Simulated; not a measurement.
**C4H5BrO: geometry optimisation**

What geometry does C4H5BrO take? Aim: a geometry optimisation, for C4H5BrO, run from a script. SMILES: BrC1=COCC1.

Program: an electronic-structure code through its Python package. Level of theory: PBE0+D3(BJ)/def2-SVP. These are calculated values, not measurements.

### Step 1. Starting point

Bond lengths: Br1–C2 1.830 Å, C2–C3 1.325 Å, C3–O4 1.379 Å, O4–C5 1.446 Å, C2–C6 1.476 Å, C5–C6 1.529 Å, C3–H7 1.077 Å, C5–H8 1.095 Å, C5–H9 1.097 Å, C6–H10 1.095 Å, C6–H11 1.094 Å. Angles (14 of 19 angles, heavy atoms first): Br1–C2–C3 128.9°, Br1–C2–C6 121.7°, C3–C2–C6 109.4°, C2–C3–O4 115.9°, C3–O4–C5 103.6°, O4–C5–C6 108.9°, C2–C6–C5 100.6°, C2–C3–H7 129.0°, O4–C3–H7 115.1°, O4–C5–H8 109.0°, O4–C5–H9 108.0°, C6–C5–H8 111.7°, C6–C5–H9 111.1°, C2–C6–H10 111.4°.

c4h5bro.xyz, read by the script:

```xyz
11

Br    2.70710    0.07180    1.00550
C     1.03200    0.23660    0.28800
C     0.54100    1.20980   -0.46460
O    -0.77640    1.06980   -0.84610
C    -1.12150   -0.25940   -0.39480
C    -0.01890   -0.76990    0.53380
H     1.02090    2.11240   -0.80340
H    -2.09180   -0.22250    0.11180
H    -1.22210   -0.90150   -1.27810
H    -0.34810   -0.75750    1.57830
H     0.27790   -1.78940    0.26950
```

### Step 2. The code

c4h5bro_opt.py

```python
'''Relax the C4H5BrO molecule.'''

import itertools

import dft as az
from ase.data import atomic_numbers, covalent_radii
import numpy as np

BASIS = 'def2-SVP'
XC = 'pbe0'
VDW = 'd3bj'

c4h5bro = az.Crystal.molecule_from_extxyz('c4h5bro.xyz')

setup = (
    c4h5bro.calculation()
    .basis(gaussian=BASIS)
    .functional(XC, dispersion=VDW)
)
symbols = [site.symbol for site in c4h5bro.cartesian_sites]
start = np.array([site.position_ang for site in c4h5bro.cartesian_sites], dtype=float)
def progress(event):
    if event['event'] == 'relax_step':
        row = event['data']
        print(f'step {row["step"]:3d}  E = {row["lagrangian_ev"]:.6f} eV  largest force component {row["allowed_force_max_ev_ang"]:.4f} eV/A')


summary = setup.relax(force_tolerance=0.01).session().plan().execute(on_event=progress).report
end = np.array(summary['positions_ang'])

for key in ('converged', 'free_energy_ev', 'reference_energy_ev', 'n_frozen', 'n_occupied', 'n_virtual'):
    print(f'{key:22s} {summary[key]}')

# pairs closer than 1.2 times the sum of covalent radii, before or after
radius = [covalent_radii[atomic_numbers[s]] for s in symbols]
span = lambda where, i, j: np.linalg.norm(where[i] - where[j])
bonded = [(i, j) for i, j in itertools.combinations(range(len(symbols)), 2) if min(span(start, i, j), span(end, i, j)) < 1.2 * (radius[i] + radius[j])]
print('pair        before    after (A)')
for i, j in bonded:
    print(f'{symbols[i]}{i}-{symbols[j]}{j}'.ljust(10), f'{span(start, i, j):8.4f} {span(end, i, j):8.4f}')
for first, second in list(itertools.combinations(bonded, 2)):
    shared = set(first) & set(second)
    if shared and symbols[(j := shared.pop())] != 'H':
        i, k = sorted((set(first) | set(second)) - {j})
        u, v = end[i] - end[j], end[k] - end[j]
        angle = np.degrees(np.arccos(np.clip(u @ v / np.linalg.norm(u) / np.linalg.norm(v), -1, 1)))
        print(f'final angle {symbols[i]}{i}-{symbols[j]}{j}-{symbols[k]}{k}: {angle:.2f} deg')
```

### Step 3. What the engine is handed

The engine receives this input:

```yaml
crystal:
  periodic: [false, false, false]
  atoms:
    - { symbol: Br, position_ang: [2.7071, 0.0718, 1.0055] }
    - { symbol: C, position_ang: [1.032, 0.2366, 0.288] }
    - { symbol: C, position_ang: [0.541, 1.2098, -0.4646] }
    - { symbol: O, position_ang: [-0.7764, 1.0698, -0.8461] }
    - { symbol: C, position_ang: [-1.1215, -0.2594, -0.3948] }
    - { symbol: C, position_ang: [-0.0189, -0.7699, 0.5338] }
    - { symbol: H, position_ang: [1.0209, 2.1124, -0.8034] }
    - { symbol: H, position_ang: [-2.0918, -0.2225, 0.1118] }
    - { symbol: H, position_ang: [-1.2221, -0.9015, -1.2781] }
    - { symbol: H, position_ang: [-0.3481, -0.7575, 1.5783] }
    - { symbol: H, position_ang: [0.2779, -1.7894, 0.2695] }
basis:
  gaussian:
    orbitals: def2-SVP
hamiltonian:
  xc: pbe0
  dispersion: d3bj
relax:
  f_tol: 0.01
```

### Step 4. The run

On the command line:

```sh
$ python c4h5bro_opt.py
```

The log of the run:

```text
step   1  E = -76293.671430 eV  largest force component 1.2965 eV/A
step   2  E = -76293.756011 eV  largest force component 0.5252 eV/A
step   3  E = -76293.766269 eV  largest force component 0.0881 eV/A
step   4  E = -76293.766803 eV  largest force component 0.0385 eV/A
step   5  E = -76293.766826 eV  largest force component 0.0848 eV/A
step   6  E = -76293.767007 eV  largest force component 0.0256 eV/A
step   7  E = -76293.767133 eV  largest force component 0.0118 eV/A
step   8  E = -76293.767216 eV  largest force component 0.0133 eV/A
step   9  E = -76293.756840 eV  largest force component 0.8205 eV/A
step  10  E = -76293.767227 eV  largest force component 0.0025 eV/A
converged              True
free_energy_ev         -76293.76725252604
reference_energy_ev    -76293.52965787714
n_frozen               0
n_occupied             [36, 36]
n_virtual              [91, 91]
pair        before    after (A)
Br0-C1       1.8297   1.8633
C1-C2        1.3246   1.3384
C1-C5        1.4758   1.5027
C2-O3        1.3787   1.3495
C2-H6        1.0769   1.0899
O3-C4        1.4455   1.4355
C4-C5        1.5293   1.5376
C4-H7        1.0952   1.0985
C4-H8        1.0966   1.1031
C5-H9        1.0952   1.1045
C5-H10       1.0942   1.1007
final angle Br0-C1-C2: 126.85 deg
final angle Br0-C1-C5: 123.77 deg
final angle C2-C1-C5: 109.20 deg
final angle C1-C2-O3: 114.11 deg
final angle C1-C2-H6: 129.65 deg
final angle C1-C5-C4: 100.02 deg
final angle C1-C5-H9: 110.98 deg
final angle C1-C5-H10: 113.12 deg
final angle O3-C2-H6: 116.22 deg
final angle C2-O3-C4: 107.07 deg
final angle O3-C4-C5: 107.08 deg
final angle O3-C4-H7: 108.13 deg
final angle O3-C4-H8: 107.69 deg
final angle C5-C4-H7: 114.01 deg
final angle C5-C4-H8: 111.16 deg
final angle C4-C5-H9: 113.24 deg
final angle C4-C5-H10: 112.15 deg
final angle H7-C4-H8: 108.53 deg
final angle H9-C5-H10: 107.36 deg
```

Run time: 72 s. Hardware: 1 thread of AMD EPYC 7B13 (Zen 3), shared host; peak memory 0.43 GiB.

### Step 5. The run's own record

From the engine's report, whether the script printed it or not:

| item | value |
| --- | --- |
| SCF cycles in all | 91 |
| orbitals | 127 |
| total energy (eV) | -76293.76725 |

### Step 6. The relaxation, step by step

Step by step:

| step | E - E(step 1) (eV) | largest force component (eV/Å) |
| --- | --- | --- |
| 1 | 0.0000 | 1.2965 |
| 2 | -0.0846 | 0.5252 |
| 3 | -0.0948 | 0.0881 |
| 4 | -0.0954 | 0.0385 |
| 5 | -0.0954 | 0.0848 |
| 6 | -0.0956 | 0.0256 |
| 7 | -0.0957 | 0.0118 |
| 8 | -0.0958 | 0.0133 |
| 9 | -0.0854 | 0.8205 |
| 10 | -0.0958 | 0.0025 |

Step 1 is the start. Step 9 was tried and not accepted.

Before: Bond lengths: Br1–C2 1.830 Å, C2–C3 1.325 Å, C3–O4 1.379 Å, O4–C5 1.446 Å, C2–C6 1.476 Å, C5–C6 1.529 Å, C3–H7 1.077 Å, C5–H8 1.095 Å, C5–H9 1.097 Å, C6–H10 1.095 Å, C6–H11 1.094 Å. Angles (14 of 19 angles, heavy atoms first): Br1–C2–C3 128.9°, Br1–C2–C6 121.7°, C3–C2–C6 109.4°, C2–C3–O4 115.9°, C3–O4–C5 103.6°, O4–C5–C6 108.9°, C2–C6–C5 100.6°, C2–C3–H7 129.0°, O4–C3–H7 115.1°, O4–C5–H8 109.0°, O4–C5–H9 108.0°, C6–C5–H8 111.7°, C6–C5–H9 111.1°, C2–C6–H10 111.4°.

After: Bond lengths: Br1–C2 1.863 Å, C2–C3 1.338 Å, C3–O4 1.350 Å, O4–C5 1.436 Å, C2–C6 1.503 Å, C5–C6 1.538 Å, C3–H7 1.090 Å, C5–H8 1.098 Å, C5–H9 1.103 Å, C6–H10 1.105 Å, C6–H11 1.101 Å. Angles (14 of 19 angles, heavy atoms first): Br1–C2–C3 126.9°, Br1–C2–C6 123.8°, C3–C2–C6 109.2°, C2–C3–O4 114.1°, C3–O4–C5 107.1°, O4–C5–C6 107.1°, C2–C6–C5 100.0°, C2–C3–H7 129.7°, O4–C3–H7 116.2°, O4–C5–H8 108.1°, O4–C5–H9 107.7°, C6–C5–H8 114.0°, C6–C5–H9 111.2°, C2–C6–H10 111.0°.

### Step 7. Results

| quantity | value |
| --- | --- |
| total energy | -76293.7673 eV |
| dipole moment | 1.44 D |
| moves of the relaxation | 8 |
| energy gained | 0.096 eV |
| last largest force component | 0.0025 eV/Å |

**Reading.** The relaxation took 8 moves; the largest shift is 0.077 Å, of atom 1 (Br). The end point is the stationary point reached from this start; no frequency run checks that it is a minimum, and the basis set is modest. Total less reference energy is the dispersion correction.
